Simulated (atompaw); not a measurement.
# A PAW (atompaw) potential for Pd, from input to tests

Do these settings give a usable potential? It is generated, then checked for scattering, ghosts and hardness.

The numbers are computed with atompaw 4.2.0.5 (LDA (PW92), scalar-relativistic, spin-unpolarised reference atom).

**1. Settings**

The settings as typed:

```
element                 : palladium (Pd, Z = 46)
type                    : PAW
frozen core             : [Ar] 3d10
valence charge          : 18
reference configuration : 4s2 4p6 4d10 5s0 5p0
partial waves           : 4s (bound); 5s (bound, empty); 4p (bound); 5p (bound, empty); 4d (bound); 4d channel at 0.15 Ry
local potential         : bessel scheme, radius 1.30 bohr
core correction         : smooth core density matched at 1.65 bohr
augmentation charge     : sinc compensation charge, radius 1.80 bohr; PAW radius 1.90 bohr; waves and projectors: bloechl
```

**2. Generating the potential**

The input, Pd.input:

```
Pd 46
LDA-PW scalarrelativistic loggrid 1500 logderivrange -8 5 326
5 5 4 0 0 0
5 0 0
5 1 0
0 0 0
c
c
c
v
v
c
c
v
v
c
v
2
1.90 1.80 1.30 1.65
n
n
y
0.15
n
bloechl sinc
bessel
PWSCFOUT
UPFDX 0.0125d0 UPFXMIN -7.d0 UPFZMESH 46.d0
END
```

Launch:

```sh
atompaw < Pd.input > Pd.log
```

Output in the file Pd (summary file):

```text
 Completed calculations for Pd (AE)

 Exchange-correlation type: LDA, Perdew-Wang correlation

 Radial integration grid is logarithmic 
 r0 =   1.8796965E-04 h =   8.6466038E-03   n =      1500 rmax =   8.0000000E+01

 Scalar relativistic calculation

 AEatom converged in  34 iterations
   nz     =  46.00
   delta  =       3.952471929171E-15

 All Electron Orbital energies:         
  n  l      occupancy      energy
  1  0      2.0000000E+00 -1.7739460E+03
  2  0      2.0000000E+00 -2.5906233E+02
  3  0      2.0000000E+00 -4.6668679E+01
  4  0      2.0000000E+00 -6.2793657E+00
  5  0      0.0000000E+00 -2.6540488E-01
  2  1      6.0000000E+00 -2.3242044E+02
  3  1      6.0000000E+00 -3.7911381E+01
  4  1      6.0000000E+00 -3.7749569E+00
  5  1      0.0000000E+00 -2.6163929E-02
  3  2      1.0000000E+01 -2.3956550E+01
  4  2      1.0000000E+01 -3.1668885E-01

 Total energy
   Total                    :   -10082.26589041905208

 ---
 Completed calculations for Pd (SC)

 Exchange-correlation type: LDA, Perdew-Wang correlation

 Radial integration grid is logarithmic 
 r0 =   1.8796965E-04 h =   8.6466038E-03   n =      1500 rmax =   8.0000000E+01

 Scalar relativistic calculation

 SCatom converged in   5 iterations
   nz     =  46.00
   delta  =       8.546678739950E-19

 Valence Electron Orbital energies:         
  n  l      occupancy      energy
   4  0      2.0000000E+00 -6.2793657E+00
   5  0      0.0000000E+00 -2.6540488E-01
   4  1      6.0000000E+00 -3.7749569E+00
   5  1      0.0000000E+00 -2.6163927E-02
   4  2      1.0000000E+01 -3.1668884E-01

 Total energy
   Total                    :   -10082.26589040095132
   Valence                  :     -502.14125841916234

 PAW parameters: 
       lmax =            2
         rc =    1.9090346574215651     
        irc =         1068
   rc_shape =    1.8125103782544942     
    rc_vloc =    1.3048675608865503     
    rc_core =    1.6623585874607945     
   Vloc: truncated form - Vps(r)=A.sin(qr)/r for r<rc
   Projector type: Bloechl + Gram-Schmidt ortho.
   Sinc^2 compensation charge shape zeroed at   1.8125E+00

 Number of basis functions     6
 No.   n  nodes  l      Energy         Cp coeff         Occ
  1    4    3    0   -0.6279366E+01 -0.5637946E+00  0.2000000E+01
  2    5    4    0   -0.2654049E+00 -0.4992570E+01  0.0000000E+00
  3    4    2    1   -0.3774957E+01  0.3639679E+01  0.6000000E+01
  4    5    3    1   -0.2616393E-01  0.2869411E+01  0.0000000E+00
  5    4    1    2   -0.3166888E+00  0.5776930E+01  0.1000000E+02
  6  999    2    2    0.1500000E+00  0.4225453E+02  0.0000000E+00

 Eigenvalues of overlap operator (in the basis of projectors):
    1        1.21058948E-02
    2        3.50322477E-01
    3        1.05674525E+00
    4        1.95685827E+00
    5        4.67042204E+00
    6        3.18236171E+01

 Orbital leakage outside PAW augmentation regions
   orb  is_core?  %out_of_sphere
   1 0    T          -0.00
   2 0    T          -0.00
   3 0    T           0.00
   4 0    F           0.98
   5 0    F          89.90
   2 1    T           0.00
   3 1    T           0.00
   4 1    F           2.90
   5 1    F          98.27
   3 2    T           0.00
   4 2    F          26.51

 Summary of PAW energies
   Total valence energy     :   -502.14126901245680
   Smooth energy            :     68.20627907389252
   One center               :   -570.34754808634932
   Smooth kinetic           :     83.86677482398382
   Vloc energy              :     -6.46585368542156
   Smooth exch-corr         :    -25.35279949542421
   One-center xc            :   -252.84305525153354
```

Wall time 4.6 s (1 thread, shared host).

All-electron and pseudo partial waves u(r) = r·R(r), from the program's wave files:

```
r (bohr)    4d AE   4d PS
   0.073  -0.1069  0.0010
   0.146  -0.3193  0.0078
   0.219  -0.4150  0.0254
   0.292  -0.3634  0.0572
   0.365  -0.2152  0.1047
   0.438  -0.0244  0.1673
   0.512   0.1737  0.2437
   0.585   0.3516  0.3276
   0.658   0.5015  0.4152
   0.731   0.6202  0.5013
   0.804   0.7089  0.5811
   0.877   0.7707  0.6509
   0.950   0.8100  0.7078
   1.023   0.8309  0.7504
   1.096   0.8375  0.7784
   1.169   0.8331  0.7925
   1.242   0.8205  0.7944
   1.315   0.8021  0.7863
   1.388   0.7795  0.7706
   1.462   0.7538  0.7492
   1.535   0.7267  0.7246
   1.608   0.6987  0.6978
   1.681   0.6704  0.6701
   1.754   0.6422  0.6421
   1.827   0.6144  0.6144
   1.900   0.5872  0.5872
```

**3. Scattering by logarithmic derivatives**

Taken from the files of the generation run. The phase is arctan(r·u′/u) with u = r·R, unwrapped, with energies in Ry. A pole is an energy at which the radial function vanishes at the test radius. The pseudo phase is shifted by a multiple of π to meet the all-electron one at the reference energy. Levels narrower than the energy grid can be missing from the poles. The last column is the largest difference on the grid between −1 and +1 Ry.

```tsv
channel	radius (bohr)	reference (Ry)	poles AE	poles PS	window around the reference with phases within 0.05 rad (Ry)	largest difference near zero (rad)
s	1.91	-0.27	-6.07	-6.07	the whole range	0.003
p	1.91	-0.03	-3.38	-3.38	the whole range	0.000
d	1.91	-0.32	0.86	0.86, 3.02	below 2.2	0.001
```

Phases (rad) along the scan:

```
E (Ry)    s AE    s PS    p AE    p PS
 -8.00   1.327   1.327   1.360   1.360
 -7.52   1.296   1.296   1.349   1.349
 -7.04   1.225   1.224   1.337   1.337
 -6.56   0.675   0.673   1.321   1.321
 -6.08  -1.568  -1.568   1.299   1.299
 -5.60  -1.700  -1.700   1.267   1.267
 -5.12  -1.746  -1.746   1.211   1.211
 -4.64  -1.775  -1.776   1.079   1.079
 -4.16  -1.799  -1.800   0.310   0.310
 -3.68  -1.823  -1.823  -1.391  -1.391
 -3.20  -1.848  -1.848  -1.623  -1.623
 -2.72  -1.876  -1.876  -1.704  -1.704
 -2.24  -1.909  -1.909  -1.752  -1.752
 -1.76  -1.950  -1.950  -1.790  -1.790
 -1.28  -2.004  -2.004  -1.826  -1.826
 -0.80  -2.077  -2.077  -1.863  -1.863
 -0.32  -2.183  -2.183  -1.905  -1.905
  0.16  -2.348  -2.348  -1.958  -1.958
  0.64  -2.618  -2.619  -2.026  -2.026
  1.12  -3.045  -3.050  -2.122  -2.122
  1.60  -3.553  -3.563  -2.267  -2.267
  2.08  -3.945  -3.956  -2.500  -2.502
  2.56  -4.187  -4.198  -2.883  -2.886
  3.04  -4.336  -4.346  -3.394  -3.400
  3.52  -4.433  -4.444  -3.836  -3.843
  4.00  -4.502  -4.513  -4.117  -4.123
  4.48  -4.552  -4.564  -4.288  -4.293
  4.96  -4.591  -4.604  -4.397  -4.402
```

**4. Cutoff and ghost test in a Bessel basis**

This step uses the generator's waves and projectors in a separate script. Basis: spherical Bessel functions vanishing at 20 bohr, q² up to the cutoff; potential fixed at the reference.

All-electron valence levels (Ry): 4s -6.2794, 5s -0.2654, 4p -3.7750, 5p -0.0262, 4d -0.3167. The lowest levels of each channel (Ry) by cutoff; the last column sums, over occupied levels, occupation times the distance from the level at 400 Ry. A positive value at high cutoff is not a bound level.

```
cutoff (Ry)     s #1     s #2     p #1     p #2     d #1    f #1  Σ f·Δε (mRy)
          8  -5.5084  -0.2080  -2.3808   0.0043   0.0637  0.1149       13710.7
         15  -6.1477  -0.2559  -3.4185  -0.0137  -0.1246  0.1149        4322.6
         25  -6.2736  -0.2651  -3.7285  -0.0233  -0.2894  0.1149         562.5
         35  -6.2792  -0.2654  -3.7712  -0.0255  -0.3140  0.1149          49.3
         45  -6.2793  -0.2654  -3.7747  -0.0258  -0.3165  0.1149           3.9
         50  -6.2793  -0.2654  -3.7748  -0.0258  -0.3167  0.1149           1.0
         55  -6.2793  -0.2654  -3.7749  -0.0258  -0.3167  0.1149           0.5
         70  -6.2794  -0.2654  -3.7749  -0.0258  -0.3167  0.1149           0.1
        400  -6.2794  -0.2654  -3.7750  -0.0258  -0.3167  0.1149           0.0
```

The sum stays within 10 mRy from 45 Ry and within 1 mRy from 55 Ry. The sum leaves out empty levels, which can need more. Ghost test: no level below the all-electron spectrum of its channel (s, p, d, f tested).

**5. Summary of results**

| quantity | value |
| --- | --- |
| cutoffs for 10 and 1 mRy, occupied levels | 45 Ry and 55 Ry |
| bound ghosts | none found |
| largest phase difference near zero energy, channels read | 0.003 rad |
| lowest eigenvalue of the overlap (Bessel basis) | 0.005 (d) |
| share of valence orbitals outside the PAW sphere | 4s 1 %, 5s 90 %, 4p 3 %, 5p 98 %, 4d 27 % |
| UPF file | written |

What this shows: The overlap operator is nearly singular (0.005). By its cutoff, 45 Ry for the looser tolerance, it is of middling hardness. It is free of bound ghosts as far as tested. Near zero energy the phases of the channels with partial waves agree within 0.003 rad.
